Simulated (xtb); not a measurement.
# C2H6SSeSi (SMILES [SiH3]CC(=S)[SeH]): GFN1-xTB, part 2 of 2

xtb 6.7.1. Earlier steps stand in the parts before.

**3. The triplet, same level**

Input file struc.xyz:

```xyz
11

Si    -0.037400    -0.924170     1.366090
C      0.853020     0.205370     0.073880
C     -0.001450     0.386590    -1.099910
S     -0.082200    -0.653770    -2.347220
Se    -1.121600     1.946390    -1.031580
H     -1.293800    -0.272760     1.737030
H     -0.269190    -2.221700     0.741080
H      0.879300    -1.010800     2.501820
H      1.079870     1.163310     0.549020
H      1.784440    -0.283160    -0.211210
H     -1.790990     1.664700    -2.279000
```

Started as:

```
xtb -u 2 --gfn 1 --grad -- struc.xyz > run.log 2> xtb.err
```

Log:

```text
* xtb version 6.7.1
   ID    Z sym.   atoms
    1   14 Si     1
    2    6 C      2, 3
    3   16 S      4
    4   34 Se     5
    5    1 H      6-11

           -------------------------------------------------
          |                Calculation Setup                |
           -------------------------------------------------

          program call               : xtb -u 2 --gfn 1 --grad -- struc.xyz
          coordinate file            : struc.xyz
          omp threads                :                     1

           -------------------------------------------------
          |                 G F N 1 - x T B                 |
           -------------------------------------------------

      * Hamiltonian:
        H0-scaling (s, p, d)           1.850000    2.250000    2.000000
        zeta-weighting                 0.000000
      * Dispersion:
        s8                             2.400000
        a1                             0.630000
        a2                             5.000000
        s9                             0.000000
      * Repulsion:
        kExp                           1.500000
        rExp                           1.000000
      * Coulomb:
        alpha                          2.000000
        third order                    atomic
        anisotropic                    false
      * Halogen bond correction:
        rad-scale                      1.300000
        damping                        0.440000

          ...................................................
          :                      SETUP                      :
          :.................................................:
          :  # basis functions                  50          :
          :  # atomic orbitals                  47          :
          :  # shells                           25          :
          :  # electrons                        30          :
          :  # halogen bonds                     0          :
          :  max. iterations                   250          :
          :  Hamiltonian                  GFN1-xTB          :
          :  restarted?                      false          :
          :  GBSA solvation                  false          :
          :  PC potential                    false          :
          :  electronic temp.          300.0000000     K    :
          :  accuracy                    1.0000000          :
          :  -> integral cutoff          0.2500000E+02      :
          :  -> integral neglect         0.1000000E-07      :
          :  -> SCF convergence          0.1000000E-05 Eh   :
          :  -> wf. convergence          0.2000000E-04 e    :
          :  Broyden damping             0.4000000          :
          :  net charge                          0          :
          :  unpaired electrons                  2          :
          ...................................................

 iter      E             dE          RMSdq      gap      omega  full diag
   1    -16.3316630 -0.163317E+02  0.665E+00    1.37       0.0  T
   2    -16.3498524 -0.181894E-01  0.395E+00    2.17       1.0  T
   3    -16.3493123  0.540096E-03  0.571E-01    2.10       1.0  T
   4    -16.3517606 -0.244832E-02  0.226E-01    2.17       1.0  T
   5    -16.3519958 -0.235180E-03  0.550E-02    2.15       1.0  T
   6    -16.3520246 -0.287471E-04  0.260E-02    2.15       1.2  T
   7    -16.3520344 -0.988546E-05  0.109E-02    2.16       2.8  T
   8    -16.3520357 -0.121703E-05  0.203E-03    2.16      14.9  T
   9    -16.3520357 -0.910715E-08  0.516E-04    2.16      58.4  T
  10    -16.3520357 -0.132473E-08  0.610E-05    2.16     494.5  T
  11    -16.3520357 -0.941824E-11  0.299E-05    2.16    1007.7  T

   *** convergence criteria satisfied after 11 iterations ***

         #    Occupation            Energy/Eh            Energy/eV
      -------------------------------------------------------------
         1        2.0000           -0.8936936             -24.3186
       ...           ...                  ...                  ...
        10        2.0000           -0.4727697             -12.8647
        11        2.0000           -0.4714418             -12.8286
        12        2.0000           -0.4658044             -12.6752
        13        2.0000           -0.4296589             -11.6916
        14        1.9925           -0.4016233             -10.9287
        15        1.0075           -0.3923420             -10.6762
        16        1.0000           -0.2826943              -7.6925 (HOMO)
        17                         -0.2034511              -5.5362 (LUMO)
        18                         -0.1994557              -5.4275
        19                         -0.1766106              -4.8058
        20                         -0.1719153              -4.6781
        21                         -0.1467723              -3.9939
       ...                                ...                  ...
        47                          1.3684834              37.2383
      -------------------------------------------------------------
                  HL-Gap            0.0792431 Eh            2.1563 eV
             Fermi-level           -0.3200277 Eh           -8.7084 eV

 transition dipole moment (au) for excitation:          15          16
     X       Y       Z
  -0.0831   0.0053  -0.1650  total (au/Debye):    0.185   0.470
 dE (eV)             :    2.984
 oscillator strength :  0.35297E-02

 SCC (total)                   0 d,  0 h,  0 min,  0.029 sec
 SCC setup                      ...        0 min,  0.000 sec (  0.298%)
 Dispersion                     ...        0 min,  0.000 sec (  0.120%)
 classical contributions        ...        0 min,  0.000 sec (  0.053%)
 integral evaluation            ...        0 min,  0.004 sec ( 13.830%)
 iterations                     ...        0 min,  0.007 sec ( 23.457%)
 molecular gradient             ...        0 min,  0.010 sec ( 34.832%)
 printout                       ...        0 min,  0.008 sec ( 27.336%)

         :::::::::::::::::::::::::::::::::::::::::::::::::::::
         ::                     SUMMARY                     ::
         :::::::::::::::::::::::::::::::::::::::::::::::::::::
         :: total energy             -16.229206085388 Eh    ::
         :: gradient norm              0.069550695739 Eh/a0 ::
         :: HOMO-LUMO gap              2.156315128404 eV    ::
         ::.................................................::
         :: SCC energy               -16.352035666434 Eh    ::
         :: -> electrostatic           0.006190351869 Eh    ::
         :: repulsion energy           0.128275954161 Eh    ::
         :: dispersion energy         -0.005446373114 Eh    ::
         :: halogen bond corr.         0.000000000000 Eh    ::
         :: add. restraining           0.000000000000 Eh    ::
         :: total charge               0.000000000000 e     ::
         :::::::::::::::::::::::::::::::::::::::::::::::::::::

           -------------------------------------------------
          |                Property Printout                |
           -------------------------------------------------

    * Orbital Energies and Occupations

         #    Occupation            Energy/Eh            Energy/eV
      -------------------------------------------------------------
         1        2.0000           -0.8936936             -24.3186
       ...           ...                  ...                  ...
         4        2.0000           -0.6153261             -16.7439
         5        2.0000           -0.5753909             -15.6572
         6        2.0000           -0.5428900             -14.7728
         7        2.0000           -0.5190476             -14.1240
         8        2.0000           -0.5001044             -13.6085
         9        2.0000           -0.4789468             -13.0328
        10        2.0000           -0.4727697             -12.8647
        11        2.0000           -0.4714418             -12.8286
        12        2.0000           -0.4658044             -12.6752
        13        2.0000           -0.4296589             -11.6916
        14        1.9925           -0.4016233             -10.9287
        15        1.0075           -0.3923420             -10.6762
        16        1.0000           -0.2826943              -7.6925 (HOMO)
        17                         -0.2034511              -5.5362 (LUMO)
        18                         -0.1994557              -5.4275
        19                         -0.1766106              -4.8058
        20                         -0.1719153              -4.6781
        21                         -0.1467723              -3.9939
        22                         -0.1251828              -3.4064
        23                         -0.1023838              -2.7860
        24                         -0.0921613              -2.5078
        25                         -0.0823085              -2.2397
        26                         -0.0687099              -1.8697
        27                         -0.0629663              -1.7134
       ...                                ...                  ...
        47                          1.3684834              37.2383
      -------------------------------------------------------------
                  HL-Gap            0.0792431 Eh            2.1563 eV
             Fermi-level           -0.3200277 Eh           -8.7084 eV

  Mulliken/CM5 charges         n(s)   n(p)   n(d)
     1Si    0.23036 -0.07146   1.306  1.937  0.526
     2C    -0.13095 -0.19707   1.029  3.102  0.000
     3C     0.00051  0.00757   1.076  2.924  0.000
     4S    -0.09771 -0.12171   1.932  4.122  0.044
     5Se    0.03108 -0.01549   1.940  4.033 -0.004
     6H    -0.06975  0.01558   1.070  0.000  0.000
     7H    -0.06231  0.02394   1.062  0.000  0.000
     8H    -0.06955  0.01553   1.070  0.000  0.000
     9H     0.04840  0.10791   0.952  0.000  0.000
    10H     0.05714  0.11708   0.943  0.000  0.000
    11H     0.06279  0.11812   0.937  0.000  0.000

Wiberg/Mayer (AO) data.
largest (>0.10) Wiberg bond orders for each atom

 ---------------------------------------------------------------------------
     #   Z sym  total        # sym  WBO       # sym  WBO       # sym  WBO
 ---------------------------------------------------------------------------
     1  14 Si   4.114 --     2 C    0.980     6 H    0.936     7 H    0.935
                             8 H    0.933     3 C    0.141
     2   6 C    3.956 --     3 C    1.009     1 Si   0.980     9 H    0.928
                            10 H    0.921
     3   6 C    3.604 --     4 S    1.451     2 C    1.009     5 Se   0.980
                             1 Si   0.141
     4  16 S    1.790 --     3 C    1.451     5 Se   0.178
     5  34 Se   2.189 --    11 H    0.982     3 C    0.980     4 S    0.178
     6   1 H    0.991 --     1 Si   0.936
     7   1 H    0.992 --     1 Si   0.935
     8   1 H    0.990 --     1 Si   0.933
     9   1 H    1.007 --     2 C    0.928
    10   1 H    1.008 --     2 C    0.921
    11   1 H    1.009 --     5 Se   0.982
 ---------------------------------------------------------------------------

Topologies differ in total number of bonds
Writing topology from bond orders to xtbtopo.mol

 dipole moment from electron density (au)
     X       Y       Z
  -0.0034   0.5292   0.1575  total (Debye):    1.403

           -------------------------------------------------
          | TOTAL ENERGY              -16.229206085388 Eh   |
          | GRADIENT NORM               0.069550695739 Eh/α |
          | HOMO-LUMO GAP               2.156315128404 eV   |
           -------------------------------------------------

------------------------------------------------------------------------
------------------------------------------------------------------------
 total:
 * wall-time:     0 d,  0 h,  0 min,  0.039 sec
 *  cpu-time:     0 d,  0 h,  0 min,  0.039 sec
 * ratio c/w:     1.000 speedup
 SCF:
 * wall-time:     0 d,  0 h,  0 min,  0.029 sec
 *  cpu-time:     0 d,  0 h,  0 min,  0.029 sec
 * ratio c/w:     1.000 speedup
```

Standard error:

```text
normal termination of xtb
```

Wall time 0.067 s (1 thread of Intel Xeon Platinum 8559C (Emerald Rapids), shared host).

**4. Outcome**

The summary covers parts 1 to 2.

At GFN1-xTB:

```
                                        quantity          value
                           singlet: total energy   -16.32521 Eh
                          singlet: dipole moment         2.45 D
                            singlet: HOMO energy       -9.98 eV
                            singlet: LUMO energy       -7.70 eV
                          singlet: HOMO–LUMO gap        2.28 eV
                      singlet: dispersion energy  -14.30 kJ/mol
               singlet: largest force on an atom     1.328 eV/Å
                           triplet: total energy   -16.22921 Eh
                          triplet: dipole moment         1.40 D
            triplet: HOMO energy (partly filled)       -7.69 eV
                            triplet: LUMO energy       -5.54 eV
                      triplet: dispersion energy  -14.30 kJ/mol
               triplet: largest force on an atom     2.251 eV/Å
vertical energy of the triplet above the singlet       2.612 eV
```

What this shows: The method runs without spin polarisation, so open shells lack the exchange term that lowers high spin: such gaps come out too high and can have the wrong sign. The largest force (singlet) is 1.33 eV/Å: the shape isn't a stationary point for this species at this level. At this shape the triplet lies 2.61 eV (252 kJ/mol) above the singlet. Mulliken charges (triplet) run from -0.13 on C2 to +0.23 on Si1.
